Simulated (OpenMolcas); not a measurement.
# A workflow on GeH3F (fluorogermane)

Wanted: the energy (HF/6-31G**), then a single-point energy (CASSCF(2,2)/6-31G**), then the energy (CASPT2(2,2)/6-31G**) of GeH3F (fluorogermane). 

Program for the calculation: OpenMolcas 26.06.

## (1) The structure to begin with

The species is GeH3F (5 atoms), meant as a singlet with charge 0. SMILES: `[F][GeH3]`. The shape is that of a PBE0-D4/def2-TZVP optimisation.

Bond lengths: F1–Ge2 1.742 Å, Ge2–H3 1.533 Å, Ge2–H4 1.533 Å, Ge2–H5 1.533 Å. Angles: F1–Ge2–H3 106.2°, F1–Ge2–H4 106.2°, F1–Ge2–H5 106.3°, H3–Ge2–H4 112.5°, H3–Ge2–H5 112.5°, H4–Ge2–H5 112.5°.

## (2) A single-point energy at HF/6-31G(d,p) (Cartesian functions) (run 1)

Input file step1.inp:

```
&GATEWAY
  Coord
  5
  angstrom
  F       -1.046500       0.474300       1.162200
  Ge       0.068200      -0.041600      -0.072800
  H        1.331000      -0.512000       0.658600
  H       -0.627800      -1.178000      -0.831200
  H        0.325100       1.183600      -0.958100
  Basis = 6-31G**
  Group = NoSym

&SEWARD

&SCF
  PrOrbitals = 0
```

On the command line:

```sh
$ export MOLCAS_MEM=1860
$ pymolcas step1.inp > step1.log
```

Log:

```text
--- Start Module: gateway ---
[...]
--- Stop Module: gateway /rc=_RC_ALL_IS_WELL_ ---
--- Start Module: seward ---
[...]
      Basis functions           65
--- Stop Module: seward /rc=_RC_ALL_IS_WELL_ ---
[...]
--- Start Module: scf ---
[...]
       Convergence after   9 Iterations
[...]
::    Total SCF energy                              -2176.2838970435
[...]
      Total spin, S                                     0.0000000000
[...]
      Total electronic charge=   44.000000
      Total            charge=   -0.000000
[...]
      Dipole Moment (debye):
      Origin of the operator (angstrom)=   -0.1439    0.0565    0.1622
                   X=  1.5749E+00               Y= -7.2836E-01               Z= -1.7453E+00           Total=  2.4611E+00
      Quadrupole Moment (debye*angstrom):
[...]
--- Stop Module: scf /rc=_RC_ALL_IS_WELL_ ---
[...]
```

Wall time 3 s (1 thread of Arm Neoverse V1, shared host); peak memory 0.4 GiB.

## (3) The energy at CASSCF(2,2)/6-31G(d,p) (Cartesian functions) (run 2)

Input file step2.inp:

```
* FGeH3 CASSCF
&GATEWAY
Coord
5
angstrom
F       -1.046500       0.474300       1.162200
Ge       0.068200      -0.041600      -0.072800
H        1.331000      -0.512000       0.658600
H       -0.627800      -1.178000      -0.831200
H        0.325100       1.183600      -0.958100
Basis
6-31G**
Group
NoSym
&SEWARD
&RASSCF
FileOrb
$CurrDir/step1.ScfOrb
Spin
1
Nactel
2 0 0
Inactive
21
Ras2
2
OrbListing
Nothing
```

On the command line:

```sh
$ export MOLCAS_MEM=1860
$ pymolcas step2.inp > step2.log
```

Log:

```text
--- Start Module: gateway ---
[...]
--- Stop Module: gateway /rc=_RC_ALL_IS_WELL_ ---
--- Start Module: seward ---
[...]
      Basis functions           65
--- Stop Module: seward /rc=_RC_ALL_IS_WELL_ ---
[...]
--- Start Module: rasscf ---
[...]
      Number of active orbitals                  2
[...]
      Spin quantum number                      0.0
[...]
      Active orbitals                            2
[...]
      Number of CSFs                             3
[...]
      Number of root(s) required                 1
[...]
      Convergence after 17 iterations
[...]
      printout of CI-coefficients larger than  0.05 for root  1
      energy=   -2176.297805
      conf/sym  11     Coeff  Weight
             1  20   0.99501 0.99005
             3  02  -0.09977 0.00995
      Natural orbitals and occupation numbers for root  1
      sym 1:   1.980090   0.019910
      ************************************************************************************************************************
      *                                                    Final results                                                     *
[...]
::    RASSCF root number  1 Total energy:  -2176.29780475
[...]
      Total electronic charge=   44.000000
      Total            charge=   -0.000000
[...]
      Dipole Moment (debye):
      Origin of the operator (angstrom)=   -0.1439    0.0565    0.1622
                   X=  1.6364E+00               Y= -7.5099E-01               Z= -1.7043E+00           Total=  2.4792E+00
      Quadrupole Moment (debye*angstrom):
[...]
--- Stop Module: rasscf /rc=_RC_ALL_IS_WELL_ ---
[...]
```

Wall time 4.5 s (1 thread of Arm Neoverse V1, shared host); peak memory 0.4 GiB.

## (4) The energy at CASPT2(2,2)/6-31G(d,p) (Cartesian functions, ipea shift 0.25 Eh, pt2 variant SS) (run 3)

Input file step3.input:

```
&GATEWAY
Coord
5
angstrom
F       -1.046500       0.474300       1.162200
Ge       0.068200      -0.041600      -0.072800
H        1.331000      -0.512000       0.658600
H       -0.627800      -1.178000      -0.831200
H        0.325100       1.183600      -0.958100
Basis
6-31G**
Group
NoSym
&SEWARD
&RASSCF
FileOrb
$CurrDir/step2.RasOrb
Spin
1
Nactel
2 0 0
Inactive
21
Ras2
2
OrbListing
Nothing
&CASPT2
Imaginary
0.2
```

On the command line:

```sh
$ export MOLCAS_MEM=1860
$ pymolcas step3.input > step3.log
```

Log:

```text
--- Start Module: gateway ---
[...]
--- Stop Module: gateway /rc=_RC_ALL_IS_WELL_ ---
[...]
      Basis functions           65
[...]
--- Start Module: rasscf ---
[...]
      Number of active orbitals                  2
[...]
      Spin quantum number                      0.0
[...]
      Active orbitals                            2
[...]
      Number of CSFs                             3
[...]
      Number of root(s) required                 1
[...]
      Convergence after  4 iterations
[...]
      printout of CI-coefficients larger than  0.05 for root  1
      energy=   -2176.297805
      conf/sym  11     Coeff  Weight
             1  20   0.99501 0.99004
             3  02  -0.09978 0.00996
      Natural orbitals and occupation numbers for root  1
      sym 1:   1.980089   0.019911
      ************************************************************************************************************************
      *                                                    Final results                                                     *
[...]
::    RASSCF root number  1 Total energy:  -2176.29780475
[...]
      Total electronic charge=   44.000000
      Total            charge=   -0.000000
[...]
      Dipole Moment (debye):
      Origin of the operator (angstrom)=   -0.1439    0.0565    0.1622
                   X=  1.6364E+00               Y= -7.5099E-01               Z= -1.7043E+00           Total=  2.4792E+00
      Quadrupole Moment (debye*angstrom):
[...]
--- Stop Module: rasscf /rc=_RC_ALL_IS_WELL_ ---
[...]
--- Start Module: caspt2 ---
[...]
      E2 (Variational):          -0.2153513567
      Total energy:           -2176.5131561044
[...]
      Reference weight:           0.93987
[...]
::    CASPT2 Root  1     Total energy:  -2176.51315610
[...]
--- Stop Module: caspt2 /rc=_RC_ALL_IS_WELL_ ---
[...]
```

Run time: 3.6 s. Hardware: 1 thread of Arm Neoverse V1, shared host; peak memory 0.4 GiB.

## (5) What came out

| quantity | value |
| --- | --- |
| run 1, HF/6-31G**: total energy | -2176.28390 Eh |
| run 1, HF/6-31G**: dipole moment | 2.46 D |
| run 1, HF/6-31G**: HOMO energy | -13.12 eV |
| run 1, HF/6-31G**: LUMO energy | 2.91 eV |
| run 1, HF/6-31G**: HOMO–LUMO gap | 16.03 eV |
| run 2, CASSCF(2,2)/6-31G**: total energy | -2176.29780 Eh |
| run 2, CASSCF(2,2)/6-31G**: dipole moment (CASSCF density) | 2.48 D |
| run 3, CASPT2(2,2)/6-31G**: total energy | -2176.51316 Eh |
| run 3, CASPT2(2,2)/6-31G**: dipole moment (CASSCF density) | 2.48 D |

In words: Mulliken charges (run 1, HF/6-31G**) run from -0.55 on F1 to +0.77 on Ge2; they depend strongly on the basis. Mulliken charges (run 2, CASSCF(2,2)/6-31G**) run from -0.55 on F1 to +0.76 on Ge2; they depend strongly on the basis.
